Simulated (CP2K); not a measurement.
**As2 (SMILES [As]#[As]): levels of theory compared**

Aim: a comparison of 3 runs (PM3, GFN1-xTB, GFN2-xTB) of As2. 

The calculation is run with CP2K 2026.2.

3 further runs of the same task are left out: 2 that didn't finish, 1 set aside as unsound or not needed.

## 1. Starting point

As2: 2 atoms, total charge 0, spin state singlet. As SMILES, `[As]#[As]`. The As1–As2 distance was set to 2.716 Å, away from the relaxed value.

Bond lengths: As1–As2 2.716 Å.

## 2. A single-point energy at PM3 (run 1)

Input file qs.inp:

```
&GLOBAL
   PROJECT qs
   RUN_TYPE ENERGY
   PRINT_LEVEL MEDIUM
&END GLOBAL

&FORCE_EVAL
   METHOD Quickstep
   &DFT
      &QS
         METHOD PM3
         EPS_DEFAULT 1.0E-10
         &SE
            &COULOMB
               CUTOFF [angstrom] 50
               RC_RANGE [angstrom] 0
            &END COULOMB
            &EXCHANGE
               CUTOFF [angstrom] 50
               RC_RANGE [angstrom] 0
            &END EXCHANGE
         &END SE
      &END QS
      &POISSON
         PERIODIC NONE
         POISSON_SOLVER ANALYTIC
      &END POISSON
      &SCF
         SCF_GUESS ATOMIC
         EPS_SCF 1.0E-06
         MAX_SCF 30
         &OT
            MINIMIZER DIIS
            PRECONDITIONER FULL_ALL
         &END OT
         &OUTER_SCF
            EPS_SCF 1.0E-06
            MAX_SCF 10
         &END OUTER_SCF
      &END SCF
      &PRINT
         &MOMENTS
            PERIODIC F
            REFERENCE COM
            MAX_MOMENT 1
         &END MOMENTS
         &MO_CUBES
            NLUMO 3
            NHOMO -1
            WRITE_CUBE F
         &END MO_CUBES
         &HIRSHFELD OFF
         &END HIRSHFELD
      &END PRINT
   &END DFT
   &SUBSYS
      ! vacuum box
      &CELL
         ABC 8 8 10.7
         PERIODIC NONE
      &END CELL
      &COORD
         As     4.000000     4.000000     3.992150
         As     4.000000     4.000000     6.707850
      &END COORD
   &END SUBSYS
&END FORCE_EVAL
```

On the command line:

```console
$ OMP_NUM_THREADS=1 cp2k.psmp qs.inp > qs.out
```

Log:

```text
CP2K| version string:                                       CP2K version 2026.2
[...]
 GLOBAL| Method name                                                        CP2K
[...]
 GLOBAL| Run type                                                         ENERGY
[...]
                             - Atoms:                                          2
[...]
                             - Spherical basis functions:                      8
[...]
 Number of electrons:                                                         10
[...]
     1 OT DIIS     0.15E+00    0.0     0.31137121        -8.6335073539 -8.63E+00
[...]
    29 OT DIIS     0.15E+00    0.0     0.00000055        -9.0801880579 -4.47E-11
  *** SCF run converged in    29 steps ***
  Core-core repulsion energy [eV]:                            114.34897211485618
  Core Hamiltonian energy [eV]:                              -370.06686141413041
  Two-electron integral energy [eV]:                           17.26681313436799
  Electronic energy [eV]:                                    -361.43345484694640
  Total energy [eV]:                                         -247.08448273209018
  Atomic reference energy [eV]:                               251.53567697620983
  Heat of formation [kcal/mol]:                               102.64698590829582
[...]
 SE_DIPOLE| Moment [Debye]          0.00000137       0.00000339       0.00000110
 SE_DIPOLE| Derivative [a.u.]       0.00000000       0.00000000       0.00000000
 *** WARNING in qs_scf_post_se.F:140 :: Printing of MO cube files not ***
 *** implemented for Semi-Empirical method.                           ***
 ENERGY| Total FORCE_EVAL ( QS ) energy [hartree]             -9.080188057857917
[...]
```

Run time: 0.44 s. Hardware: 1 thread of Arm Neoverse V1, shared host.

## 3. A single-point energy at GFN1-xTB (run 2)

Input file mol.inp:

```
&FORCE_EVAL
  METHOD Quickstep
  &DFT
    &QS
      METHOD XTB
      EPS_DEFAULT 1.0E-10
      &XTB
        GFN_TYPE 1
        CHECK_ATOMIC_CHARGES F
      &END XTB
    &END QS
    &POISSON
      PERIODIC NONE
      POISSON_SOLVER ANALYTIC
    &END POISSON
    &SCF
      SCF_GUESS ATOMIC
      EPS_SCF 1.0E-06
      MAX_SCF 80
      ADDED_MOS 8
      &DIAGONALIZATION
        ALGORITHM STANDARD
      &END DIAGONALIZATION
      &MIXING
        METHOD BROYDEN_MIXING
        ALPHA 0.2
        NBUFFER 8
      &END MIXING
      &SMEAR ON
        METHOD FERMI_DIRAC
        ELECTRONIC_TEMPERATURE [K] 300
      &END SMEAR
    &END SCF
    &PRINT
      &MOMENTS
        PERIODIC F
        REFERENCE COM
        MAX_MOMENT 1
      &END MOMENTS
      &MO ON
        ENERGIES T
        OCCUPATION_NUMBERS T
        NDIGITS 6
        &EACH
          QS_SCF 0
        &END EACH
        ADD_LAST NUMERIC
      &END MO
      &HIRSHFELD OFF
      &END HIRSHFELD
    &END PRINT
  &END DFT
  &SUBSYS
    &CELL
      ABC 16 16 18.7
      PERIODIC NONE
    &END CELL
    &COORD
      SCALED T
      As   0.50000000   0.50000000   0.42738770
      As   0.50000000   0.50000000   0.57261230
    &END COORD
  &END SUBSYS
&END FORCE_EVAL

&GLOBAL
  PROJECT_NAME mol
  RUN_TYPE ENERGY
  PRINT_LEVEL MEDIUM
&END GLOBAL
```

On the command line:

```console
$ OMP_NUM_THREADS=1 cp2k.psmp -i mol.inp -o mol.out
```

Log:

```text
CP2K| version string:                                       CP2K version 2026.2
[...]
 GLOBAL| Method name                                                        CP2K
[...]
 GLOBAL| Run type                                                         ENERGY
[...]
                             - Atoms:                                          2
[...]
                             - Spherical basis functions:                     18
[...]
 Number of electrons:                                                         10
[...]
     1 NoMix/Diag. 0.20E+00    0.0     0.00011087        -4.5861716996 -4.59E+00
[...]
     5 Broy./Diag. 0.20E+00    0.0     0.00000002        -4.5861717139  3.51E-09
  *** SCF run converged in     5 steps ***
[...]
  Fermi energy:                                                -0.30836878072916
[...]
 TB_DIPOLE| Moment [Debye]          0.00000000       0.00000000      -0.00000002
 TB_DIPOLE| Derivative [a.u.]       0.00000000       0.00000000       0.00000000
[...]
 ENERGY| Total FORCE_EVAL ( QS ) energy [hartree]             -4.586171713903221
[...]
```

Run time: 0.32 s. Hardware: 1 thread of Arm Neoverse V1, shared host.

## 4. A single-point energy at GFN2-xTB (run 3)

Input file molecule.inp:

```
&GLOBAL
 PROJECT molecule
 RUN_TYPE ENERGY
 PRINT_LEVEL MEDIUM
&END GLOBAL

&FORCE_EVAL
 METHOD QUICKSTEP
 &DFT
  CHARGE 0
  MULTIPLICITY 1
  # Quickstep
  &QS
   METHOD XTB
   EPS_DEFAULT 1.0E-10
   &XTB
    GFN_TYPE TBLITE
    &TBLITE
     METHOD GFN2
    &END TBLITE
    CHECK_ATOMIC_CHARGES F
   &END XTB
  &END QS
  # isolated system
  &POISSON
   PERIODIC NONE
   POISSON_SOLVER ANALYTIC
  &END POISSON
  &SCF
   SCF_GUESS ATOMIC
   EPS_SCF 1.0E-07
   MAX_SCF 150
   ADDED_MOS 4
   &DIAGONALIZATION
    ALGORITHM STANDARD
   &END DIAGONALIZATION
   &MIXING
    METHOD DIRECT_P_MIXING
    ALPHA 0.4
   &END MIXING
   &SMEAR ON
    METHOD FERMI_DIRAC
    ELECTRONIC_TEMPERATURE [K] 300
   &END SMEAR
  &END SCF
  &PRINT
   &MOMENTS
    PERIODIC F
    REFERENCE COM
    MAX_MOMENT 1
   &END MOMENTS
   &MO ON
    ENERGIES T
    OCCUPATION_NUMBERS T
    NDIGITS 6
    &EACH
     QS_SCF 0
    &END EACH
    ADD_LAST NUMERIC
   &END MO
   &HIRSHFELD OFF
   &END HIRSHFELD
  &END PRINT
 &END DFT
 &SUBSYS
  &CELL
   ABC [angstrom] 8 8 10.7
   PERIODIC NONE
  &END CELL
  &COORD
   As     0.000000     0.000000    -0.624210
   As     0.000000     0.000000     2.091490
  &END COORD
  &TOPOLOGY
   &CENTER_COORDINATES
   &END CENTER_COORDINATES
  &END TOPOLOGY
 &END SUBSYS
&END FORCE_EVAL
```

On the command line:

```console
$ OMP_NUM_THREADS=1 cp2k.psmp molecule.inp > molecule.out
```

Log:

```text
CP2K| version string:                                       CP2K version 2026.2
[...]
 GLOBAL| Method name                                                        CP2K
[...]
 GLOBAL| Run type                                                         ENERGY
[...]
                             - Atoms:                                          2
[...]
                             - Spherical basis functions:                     18
[...]
 Number of electrons:                                                         10
[...]
  *** SCF run converged in     9 steps ***
[...]
  Fermi energy:                                                -0.28819883014726
[...]
 TB_DIPOLE| Moment [Debye]          0.00000000       0.00000000       0.00000000
 TB_DIPOLE| Derivative [a.u.]       0.00000000       0.00000000       0.00000000
[...]
 ENERGY| Total FORCE_EVAL ( QS ) energy [hartree]             -4.637016609834894
[...]
```

Run time: 0.26 s. Hardware: 1 thread of Arm Neoverse V1, shared host.

## 5. The series

| run | level | iteration cap | solver | energy (Eh) | dipole moment (D) | wall time |
| --- | --- | --- | --- | --- | --- | --- |
| 1 | PM3 | 30 | OT | -9.080188 | 0.00 | 0.44 s |
| 2 | GFN1-xTB | 80 | DIAG | -4.586172 | 0.00 | 0.32 s |
| 3 | GFN2-xTB | 150 | DIAG | -4.637017 | 0.00 | 0.26 s |

## 6. Summary of results

| quantity | value |
| --- | --- |
| run 3: total energy | -4.63702 Eh |
| run 3: dipole moment (from atomic charges alone) | 0.00 D |
| run 3: HOMO energy | -8.32 eV |
| run 3: LUMO energy | -7.36 eV |
| run 3: HOMO–LUMO gap | 0.96 eV |
| run 3: dispersion energy | -2.76 kJ/mol |

In words: Force-field and semi-empirical energies have zeros of their own, so their totals don't compare. All runs together took 1 s, the longest 0.44 s.
